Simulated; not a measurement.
**Cs2AlS4: one candidate structure**

Where does Cs2AlS4 go from the start given, K2NiF4 type (I4/mmm, No. 139)?

Computed with an electronic-structure code (DFT PBE, scalar-relativistic, plane waves, PAW, unless a step's input says otherwise).

## 1. The system as given

The structure is tetragonal, space group I4/mmm (No. 139). Conventional cell: a = 4.807 Å, b = 4.807 Å, c = 15.677 Å, α = 90.00°, β = 90.00°, γ = 90.00°. Around Cs (site symmetry 4mm) lie 9 S at 3.14 to 3.40 Å. Al (site symmetry 4/mmm) has 6 S at 2.40 Å as nearest neighbours. S (site symmetry mmm) is surrounded by 2 Al at 2.40 Å and 4 Cs at 3.32 Å. S (site symmetry 4mm) is surrounded by 1 Al at 2.40 Å and 5 Cs at 3.14 to 3.40 Å.

As a file:

```
CELL_PARAMETERS angstrom
-2.40341 2.40341 7.83848
2.40341 -2.40341 7.83848
2.40341 2.40341 -7.83848
ATOMIC_POSITIONS crystal
Cs 0.35377 0.35377 0.00000
Cs 0.64623 0.64623 0.00000
Al 0.00000 0.00000 0.00000
S 0.50000 0.00000 0.50000
S 0.00000 0.50000 0.50000
S 0.15331 0.15331 0.00000
S 0.84669 0.84669 0.00000
```

## 2. Probe: one point at the start

input.yaml

```yaml
crystal:
  lattice:
    - [-2.4034100608, 2.4034100608, 7.8384826503]
    - [2.4034100608, -2.4034100608, 7.8384826503]
    - [2.4034100608, 2.4034100608, -7.8384826503]
  atoms:
    - { symbol: Cs, position: [0.35377, 0.35377, 0.0] }
    - { symbol: Cs, position: [0.64623, 0.64623, 0.0] }
    - { symbol: Al, position: [0.0, 0.0, 0.0] }
    - { symbol: S, position: [0.5, 0.0, 0.5] }
    - { symbol: S, position: [0.0, 0.5, 0.5] }
    - { symbol: S, position: [0.15331, 0.15331, 0.0] }
    - { symbol: S, position: [0.84669, 0.84669, 0.0] }
basis:
  ecutwfc: 420
kpoints:
  mp_grid: { grid: [6, 6, 6] }
hamiltonian:
  xc: pbe
scf:
  occupations: { method: gaussian, width: 0.1 }
  lower_state_search: "off"
output:
  forces: true
  stress: true
  eigenvalues: true
```

The run is started by

```console
$ dft run input.yaml --threads 1 --pin off --max-ram 2560MiB --backend cpu --events-out ev --progress --plain --runs-dir out
```

Output (excerpt; [...] marks lines left out):

```text
Warning: RAYON_NUM_THREADS=1 ignored (pool sized by the plan → 1); use --threads N
[...]
Pseudopotentials: kind: paw
Pseudopotential: Cs, paw, valence charge 9, recommended cutoff 420 eV (normal), Cs.paw
Pseudopotential: Al, paw, valence charge 3, recommended cutoff 420 eV (normal), Al.paw
Pseudopotential: S, paw, valence charge 6, recommended cutoff 420 eV (normal), S.paw
Functional definition: PBE
[...]
Crystal: 7 atoms, lattice volume = 181.112 Å³
Basis set: ecut = 420 eV, 3559 PW (Γ), FFT grids on a1+a3, a2+a3, a3, exchange–correlation on 72×72×120 points (8 copies of the dense FFT grid, shifted against one another)
Bands: 30, of which v1, the nominal top of the filled ones, is band 23 counted from 1 (22 counted from 0)
[...]
Free energy (F): -15490.650819 eV
[...]
E sigma→0 (E₀):  -15490.634143 eV
Entropy (-TS):   -0.033352 eV (-4.765 meV/atom)
Fermi energy:    5.261616 eV
[...]
--- Forces (eV/Å), atoms counted from 1 ---
  atom   1  Cs     0.00000000     0.00000000    -0.13783253
  atom   2  Cs     0.00000000     0.00000000     0.13783253
  atom   3  Al    -0.00000000     0.00000000    -0.00000000
  atom   4  S      0.00000000     0.00000000    -0.00000000
  atom   5  S      0.00000000    -0.00000000     0.00000000
  atom   6  S      0.00000000     0.00000000    -1.38766245
  atom   7  S     -0.00000000     0.00000000     1.38766245
[...]
--- Stress (GPa, compression-positive) ---
        3.925977       0.000000       0.000000
        0.000000       3.925977      -0.000000
       -0.000000       0.000000       3.230218
  P = ⅓ Tr σ = 3.6941 GPa (36.941 kbar)
--- Band table (eV; the first three rows and the last of 30) ---
[...]
```

Run time: 9.1 s. Hardware: 1 thread of Arm Neoverse V2, shared host; peak memory 0.47 GiB.

From the probe: pressure 3.7 GPa, largest force 1.39 eV/Å, gap on this mesh none (metal). Stress or forces are large, so a loose relaxation on a coarse mesh comes first.

(Part 1 of 3 ends here.)
